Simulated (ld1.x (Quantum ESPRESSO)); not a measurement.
# A PAW potential for Re, from input to tests

Aim: build the potential from the settings below, then test how well it stands in for the atom: other configurations, scattering, ghost states and the plane-wave cutoff that it needs.

Program: ld1.x (Quantum ESPRESSO) 7.5. Reference atom: PBEsol, scalar-relativistic, spherical and spin-unpolarised. All values are calculated.

## (1) The design

The settings as typed:

| Item | Value |
| --- | --- |
| element | rhenium (Re, Z = 75) |
| type | PAW |
| frozen core | [Kr] 4d10 4f14 |
| valence charge | 15 |
| reference configuration | 5s2 5p6 5d5 6s2 6p0 |
| partial waves | 5s (bound): rcut 1.24, rcutus 1.28 bohr; 6s (bound): rcut 1.24, rcutus 1.28 bohr; 5p (bound): rcut 1.74, rcutus 2.20 bohr; 6p (bound, empty): rcut 1.74, rcutus 2.20 bohr; 5d (bound): rcut 1.20, rcutus 1.66 bohr; 5d channel at 3 Ry: rcut 1.20, rcutus 1.66 bohr |
| local potential | all-electron potential smoothed inside 1.92 bohr (lloc = -1) |
| core correction | Bessel-smoothed model core, default radius (core density twice the valence density) |
| augmentation charge | BG, radius 1.02 bohr |

The outer shells as boxes (Hund's rule for the drawing; the calculation is spin-unpolarised):

```
[Kr] core
4d [↑↓][↑↓][↑↓][↑↓][↑↓]
4f [↑↓][↑↓][↑↓][↑↓][↑↓][↑↓][↑↓]
5s [↑↓]
5p [↑↓][↑↓][↑↓]
5d [↑ ][↑ ][↑ ][↑ ][↑ ]
6s [↑↓]
6p [  ][  ][  ]
```

The nodes and maxima of the atom's own shells, from an earlier all-electron run, set the scale for the radii.

All-electron outer shells of the reference configuration (PBEsol, scalar-relativistic, ld1.x):

| shell | level (eV) | outermost node (bohr) | outermost maximum (bohr) |
| --- | --- | --- | --- |
| 4d | -255.17 | 0.21 | 0.44 |
| 5s | -85.29 | 0.52 | 0.93 |
| 5p | -47.03 | 0.56 | 1.06 |
| 4f | -42.34 | – | 0.41 |
| 6s | -5.98 | 1.24 | 2.57 |
| 5d | -5.40 | 0.62 | 1.43 |
| 6p | -1.29 | 1.48 | 3.61 |

## (2) Generation

Contents of Re.in:

```
 &input
   title='Re', zed=75., rel=1, dft='PBESOL', iswitch=3,
   config='[Xe] 4f14 5d5 6s2 6p0',
   nld=3, rlderiv=2.40, eminld=-8.0, emaxld=5.0, deld=0.04
 /
 &inputp
   pseudotype=3, lpaw=.true., tm=.true., lloc=-1, rcloc=1.92,
   nlcc=.true., new_core_ps=.true.,
   which_augfun='BG', rmatch_augfun=1.02,
   file_pseudopw='Re.UPF', file_wfcaegen='ae.wfc', file_wfcncgen='nc.wfc', file_beta='beta', file_chi='chi', file_wfcusgen='us.wfc'
 /
6
5S  1  0   2.00   0.00  1.24  1.28  0.0
6S  2  0   2.00   0.00  1.24  1.28  0.0
5P  2  1   6.00   0.00  1.74  2.20  0.0
6P  3  1   0.00   0.00  1.74  2.20  0.0
5D  3  2   5.00   0.00  1.20  1.66  0.0
5D  3  2   0.00   3.00  1.20  1.66  0.0
 &test
   configts(1)='5s2 5p6 5d5 6s2 6p0'
 /
```

On the command line:

```bash
ld1.x < Re.in > Re.out
```

What the program wrote to Re.out (without the banner and most projector matrices):

```text
     Program LD1 v.7.5
     --------------------------- All-electron run ----------------------------

     Re
     scalar relativistic calculation

     atomic number is 75.00
     dft =PBESOL   lsd =0 sic =0 latt =0  beta=0.20 tr2=1.0E-14
     Exchange-correlation= PBESOL
                           (   1   4  10   8   0   0   0)
     mesh =1275 r(mesh) = 100.23444 a.u. xmin = -7.00 dx = 0.01250
     1 Ry =  13.60569312 eV, c = 137.03599908

     n l     nl                  e(Ry)          e(Ha)          e(eV)
     1 0     1S 1( 2.00)     -5265.5459     -2632.7729    -71641.4012
     2 0     2S 1( 2.00)      -912.9627      -456.4814    -12421.4910
     2 1     2P 1( 6.00)      -796.7506      -398.3753    -10840.3439
     3 0     3S 1( 2.00)      -211.3515      -105.6757     -2875.5831
     3 1     3P 1( 6.00)      -177.0919       -88.5460     -2409.4580
     4 0     4S 1( 2.00)       -44.0818       -22.0409      -599.7640
     4 1     4P 1( 6.00)       -32.8450       -16.4225      -446.8787
     3 2     3D 1(10.00)      -138.2590       -69.1295     -1881.1096
     5 0     5S 1( 2.00)        -6.2688        -3.1344       -85.2917
     5 1     5P 1( 6.00)        -3.4567        -1.7284       -47.0313
     4 2     4D 1(10.00)       -18.7546        -9.3773      -255.1689
     4 3     4F 1(14.00)        -3.1123        -1.5562       -42.3453
     5 2     5D 1( 5.00)        -0.3968        -0.1984        -5.3984
     6 0     6S 1( 2.00)        -0.4395        -0.2198        -5.9804
     6 1     6P 1( 0.00)        -0.0945        -0.0473        -1.2860

     final scf error:  6.9E-15 reached in  26 iterations

     Etot =  -33374.768986 Ry,  -16687.384493 Ha, -454086.864870 eV

     Ekin =   36886.628512 Ry,   18443.314256 Ha,  501868.147879 eV
     Encl =  -82633.710760 Ry,  -41316.855380 Ha,-1124288.910215 eV
     Eh   =   13023.373564 Ry,    6511.686782 Ha,  177192.024134 eV
     Exc  =    -651.060302 Ry,    -325.530151 Ha,   -8858.126668 eV

     normalization and overlap integrals

     s(1S/1S) =  1.000000  <r> =   0.0180  <r2> =    0.0004  r(max) =   0.0112
     s(2S/2S) =  1.000000  <r> =   0.0762  <r2> =    0.0069  r(max) =   0.0644
     s(2P/2P) =  1.000000  <r> =   0.0684  <r2> =    0.0057  r(max) =   0.0527
     s(3S/3S) =  1.000000  <r> =   0.1975  <r2> =    0.0446  r(max) =   0.1818
     s(3P/3P) =  1.000000  <r> =   0.1979  <r2> =    0.0454  r(max) =   0.1795
     s(4S/4S) =  1.000000  <r> =   0.4406  <r2> =    0.2192  r(max) =   0.4148
     s(4P/4P) =  1.000000  <r> =   0.4687  <r2> =    0.2499  r(max) =   0.4306
     s(3D/3D) =  1.000000  <r> =   0.1793  <r2> =    0.0377  r(max) =   0.1470
     s(5S/5S) =  1.000000  <r> =   1.0353  <r2> =    1.2042  r(max) =   0.9347
     s(5P/5P) =  1.000000  <r> =   1.2079  <r2> =    1.6547  r(max) =   1.0592
     s(4D/4D) =  1.000000  <r> =   0.5001  <r2> =    0.2897  r(max) =   0.4415
     s(4F/4F) =  1.000000  <r> =   0.5806  <r2> =    0.4194  r(max) =   0.4148
     s(5D/5D) =  1.000000  <r> =   1.9310  <r2> =    4.5384  r(max) =   1.4298
     s(6S/6S) =  1.000000  <r> =   3.0571  <r2> =   10.6852  r(max) =   2.5728
     s(6P/6P) =  1.000000  <r> =   4.7027  <r2> =   26.2056  r(max) =   3.6057

     ------------------------ End of All-electron run ------------------------

     --------------------- Generating PAW atomic setup --------------------

      Generating local potential from pseudized AE potential:
      Matching radius rcloc =   1.9200

      Local pseudo, rcloc= 1.930 Estimated cut-off energy=     6.76 Ry

      Computing core charge for nlcc:

       r > 0.82 : true rho core
      Core charge pseudized with two Bessel functions
      Integrated core pseudo-charge :  29.40
      Wfc-us  5S rcutus= 1.294  Estimated cut-off energy=    30.69 Ry
      Wfc-us  6S rcutus= 1.294  Estimated cut-off energy=    51.19 Ry
      Wfc-us  5P rcutus= 2.187  Estimated cut-off energy=    18.36 Ry
      Wfc-us  6P rcutus= 2.187  Estimated cut-off energy=    34.33 Ry
      Wfc-us  5D rcutus= 1.661  Estimated cut-off energy=    40.89 Ry
      Wfc-us  5D rcutus= 1.661  Estimated cut-off energy=    56.06 Ry

     Required augmentation: BG   radius:    1.020000
     Message from routine us2paw:
     WARNING: using Bloechl style augmentation functions is not a good idea, as analytical overlap are not implemented in pwscf: use BESSEL or GAUSS instead.
     Message from routine us2paw:
     WARNING: using Bloechl style augmentation functions is not a good idea, as analytical overlap are not implemented in pwscf: use BESSEL or GAUSS instead.
     Message from routine us2paw:
     WARNING: using Bloechl style augmentation functions is not a good idea, as analytical overlap are not implemented in pwscf: use BESSEL or GAUSS instead.
     Message from routine us2paw:
     WARNING: using Bloechl style augmentation functions is not a good idea, as analytical overlap are not implemented in pwscf: use BESSEL or GAUSS instead.
     [... 1 repeated line left out ...]
     WARNING: using Bloechl style augmentation functions is not a good idea, as analytical overlap are not implemented in pwscf: use BESSEL or GAUSS instead.
     [... 1 repeated line left out ...]
     WARNING: using Bloechl style augmentation functions is not a good idea, as analytical overlap are not implemented in pwscf: use BESSEL or GAUSS instead.
     [... 1 repeated line left out ...]
     WARNING: using Bloechl style augmentation functions is not a good idea, as analytical overlap are not implemented in pwscf: use BESSEL or GAUSS instead.
     [... 1 repeated line left out ...]
     WARNING: using Bloechl style augmentation functions is not a good idea, as analytical overlap are not implemented in pwscf: use BESSEL or GAUSS instead.
     [... 1 repeated line left out ...]
     WARNING: using Bloechl style augmentation functions is not a good idea, as analytical overlap are not implemented in pwscf: use BESSEL or GAUSS instead.
     [... 1 repeated line left out ...]
     WARNING: using Bloechl style augmentation functions is not a good idea, as analytical overlap are not implemented in pwscf: use BESSEL or GAUSS instead.
     [... 1 repeated line left out ...]
     WARNING: using Bloechl style augmentation functions is not a good idea, as analytical overlap are not implemented in pwscf: use BESSEL or GAUSS instead.
     [... 1 repeated line left out ...]
     WARNING: using Bloechl style augmentation functions is not a good idea, as analytical overlap are not implemented in pwscf: use BESSEL or GAUSS instead.
     [... 1 repeated line left out ...]
     WARNING: using Bloechl style augmentation functions is not a good idea, as analytical overlap are not implemented in pwscf: use BESSEL or GAUSS instead.
     [... 1 repeated line left out ...]
     WARNING: using Bloechl style augmentation functions is not a good idea, as analytical overlap are not implemented in pwscf: use BESSEL or GAUSS instead.
     [... 1 repeated line left out ...]
     WARNING: using Bloechl style augmentation functions is not a good idea, as analytical overlap are not implemented in pwscf: use BESSEL or GAUSS instead.
     [... 1 repeated line left out ...]
     WARNING: using Bloechl style augmentation functions is not a good idea, as analytical overlap are not implemented in pwscf: use BESSEL or GAUSS instead.
     [... 1 repeated line left out ...]
     WARNING: using Bloechl style augmentation functions is not a good idea, as analytical overlap are not implemented in pwscf: use BESSEL or GAUSS instead.
     [... 1 repeated line left out ...]
     WARNING: using Bloechl style augmentation functions is not a good idea, as analytical overlap are not implemented in pwscf: use BESSEL or GAUSS instead.
     [... 1 repeated line left out ...]
     WARNING: using Bloechl style augmentation functions is not a good idea, as analytical overlap are not implemented in pwscf: use BESSEL or GAUSS instead.
     [... 1 repeated line left out ...]
     WARNING: using Bloechl style augmentation functions is not a good idea, as analytical overlap are not implemented in pwscf: use BESSEL or GAUSS instead.
     [... 1 repeated line left out ...]
     WARNING: using Bloechl style augmentation functions is not a good idea, as analytical overlap are not implemented in pwscf: use BESSEL or GAUSS instead.
     [... 1 repeated line left out ...]
     WARNING: using Bloechl style augmentation functions is not a good idea, as analytical overlap are not implemented in pwscf: use BESSEL or GAUSS instead.
     [... 1 repeated line left out ...]
     WARNING: using Bloechl style augmentation functions is not a good idea, as analytical overlap are not implemented in pwscf: use BESSEL or GAUSS instead.
     [... 1 repeated line left out ...]
     WARNING: using Bloechl style augmentation functions is not a good idea, as analytical overlap are not implemented in pwscf: use BESSEL or GAUSS instead.
     [... 1 repeated line left out ...]
     WARNING: using Bloechl style augmentation functions is not a good idea, as analytical overlap are not implemented in pwscf: use BESSEL or GAUSS instead.
     [... 1 repeated line left out ...]
     WARNING: using Bloechl style augmentation functions is not a good idea, as analytical overlap are not implemented in pwscf: use BESSEL or GAUSS instead.
     [... 1 repeated line left out ...]
     WARNING: using Bloechl style augmentation functions is not a good idea, as analytical overlap are not implemented in pwscf: use BESSEL or GAUSS instead.
     Gaussians generated with zeta:    30.411981

     Estimated PAW energy = -785.089020 Ryd

     The PAW screened D coefficients
     5.82038     1.75101     0.00000     0.00000     0.00000     0.00000
     1.75101     0.51762     0.00000     0.00000     0.00000     0.00000
     0.00000     0.00000    -1.67156     0.71135     0.00000     0.00000
     0.00000     0.00000     0.71135     0.20456     0.00000     0.00000
     0.00000     0.00000     0.00000     0.00000    -0.29235    -0.29001
     0.00000     0.00000     0.00000     0.00000    -0.29001    -0.28921

     The PAW descreened D coefficients (US)
    -4.38156    -1.28768     0.00000     0.00000     0.00000     0.00000
    -1.28768    -0.39395     0.00000     0.00000     0.00000     0.00000
     0.00000     0.00000     4.65143    -2.24159     0.00000     0.00000
     0.00000     0.00000    -2.24159    -3.19569     0.00000     0.00000
     0.00000     0.00000     0.00000     0.00000    -0.46610    -0.42639
     0.00000     0.00000     0.00000     0.00000    -0.42639    -0.41218

     ------------------- End of pseudopotential generation -------------------

     [... the all-electron block is printed once more ...]


     Computing logarithmic derivative in   2.40195
     Computing logarithmic derivative in   2.40195
     Computing the partial wave expansion
     R is outside the sphere for l=    0 j= 0.00
     R is outside the sphere for l=    0 j= 0.00
     R is outside the sphere for l=    1 j= 0.00
     R is outside the sphere for l=    1 j= 0.00
     R is outside the sphere for l=    2 j= 0.00
     R is outside the sphere for l=    2 j= 0.00

     ---------------------- Testing the pseudopotential ----------------------

     Re
     scalar relativistic calculation

     atomic number is 75.00   valence charge is 15.00
     dft = SLA  PW   PSX  PSC   lsd =0 sic =0 latt =0  beta=0.20 tr2=1.0E-14
     mesh =1275 r(mesh) = 100.23444 xmin = -7.00 dx = 0.01250

     n l     nl             e AE (Ry)        e PS (Ry)    De AE-PS (Ry)
     1 0     5S   1( 2.00)       -6.26883       -6.26877       -0.00006
     2 1     5P   1( 6.00)       -3.45674       -3.45670       -0.00004
     3 2     5D   1( 5.00)       -0.39678       -0.39676       -0.00002
     2 0     6S   1( 2.00)       -0.43955       -0.43954       -0.00001
     3 1     6P   1( 0.00)       -0.09452       -0.09452       -0.00000

     eps = 4.4E-15  iter = 16

     Etot =  -33374.768986 Ry,  -16687.384493 Ha, -454086.864870 eV
     Etotps =  -785.089020 Ry,    -392.544510 Ha,  -10681.680282 eV

     Ekin =     290.670980 Ry,     145.335490 Ha,    3954.780148 eV
     Encl =    -551.851843 Ry,    -275.925922 Ha,   -7508.326827 eV
     Ehrt =     127.152356 Ry,      63.576178 Ha,    1729.995931 eV
     Ecxc =    -651.060512 Ry,    -325.530256 Ha,   -8858.129533 eV
     (Ecc =    -113.441856 Ry,     -56.720928 Ha,   -1543.455075 eV)

     ---------------------- End of pseudopotential test ----------------------
```

It took 2.8 s on 1 thread of Intel Xeon 6975P-C, shared host. (Generation and the later configuration tests together.)

All-electron and pseudo partial waves u(r) = r·R(r), from the program's wave files:

| r (bohr) | 6s AE | 6s PS | 5d AE | 5d PS |
| --- | --- | --- | --- | --- |
| 0.110 | -0.0838 | -0.1186 | 0.2312 | 0.0023 |
| 0.220 | -0.0022 | -0.2273 | -0.0450 | 0.0176 |
| 0.330 | 0.1891 | -0.3173 | -0.3207 | 0.0561 |
| 0.440 | 0.1110 | -0.3815 | -0.3144 | 0.1222 |
| 0.550 | -0.0757 | -0.4152 | -0.1367 | 0.2144 |
| 0.660 | -0.2285 | -0.4164 | 0.0901 | 0.3250 |
| 0.770 | -0.3006 | -0.3858 | 0.3017 | 0.4424 |
| 0.880 | -0.2961 | -0.3264 | 0.4736 | 0.5538 |
| 0.990 | -0.2358 | -0.2432 | 0.6010 | 0.6479 |
| 1.100 | -0.1418 | -0.1426 | 0.6879 | 0.7175 |
| 1.210 | -0.0320 | -0.0319 | 0.7410 | 0.7603 |
| 1.320 | 0.0810 | 0.0810 | 0.7678 | 0.7790 |
| 1.430 | 0.1888 | 0.1888 | 0.7747 | 0.7794 |
| 1.540 | 0.2867 | 0.2867 | 0.7671 | 0.7680 |
| 1.650 | 0.3723 | 0.3723 | 0.7492 | 0.7492 |
| 1.760 | 0.4448 | 0.4448 | 0.7244 | 0.7244 |
| 1.870 | 0.5045 | 0.5045 | 0.6952 | 0.6952 |
| 1.980 | 0.5522 | 0.5522 | 0.6633 | 0.6633 |
| 2.090 | 0.5887 | 0.5887 | 0.6301 | 0.6301 |
| 2.200 | 0.6155 | 0.6155 | 0.5965 | 0.5965 |
| 2.310 | 0.6337 | 0.6337 | 0.5632 | 0.5632 |
| 2.420 | 0.6444 | 0.6444 | 0.5306 | 0.5306 |
| 2.530 | 0.6486 | 0.6486 | 0.4990 | 0.4990 |
| 2.640 | 0.6474 | 0.6474 | 0.4686 | 0.4686 |
| 2.750 | 0.6415 | 0.6415 | 0.4395 | 0.4395 |
| 2.860 | 0.6319 | 0.6319 | 0.4118 | 0.4118 |

(Continued in part 2 of 2.)
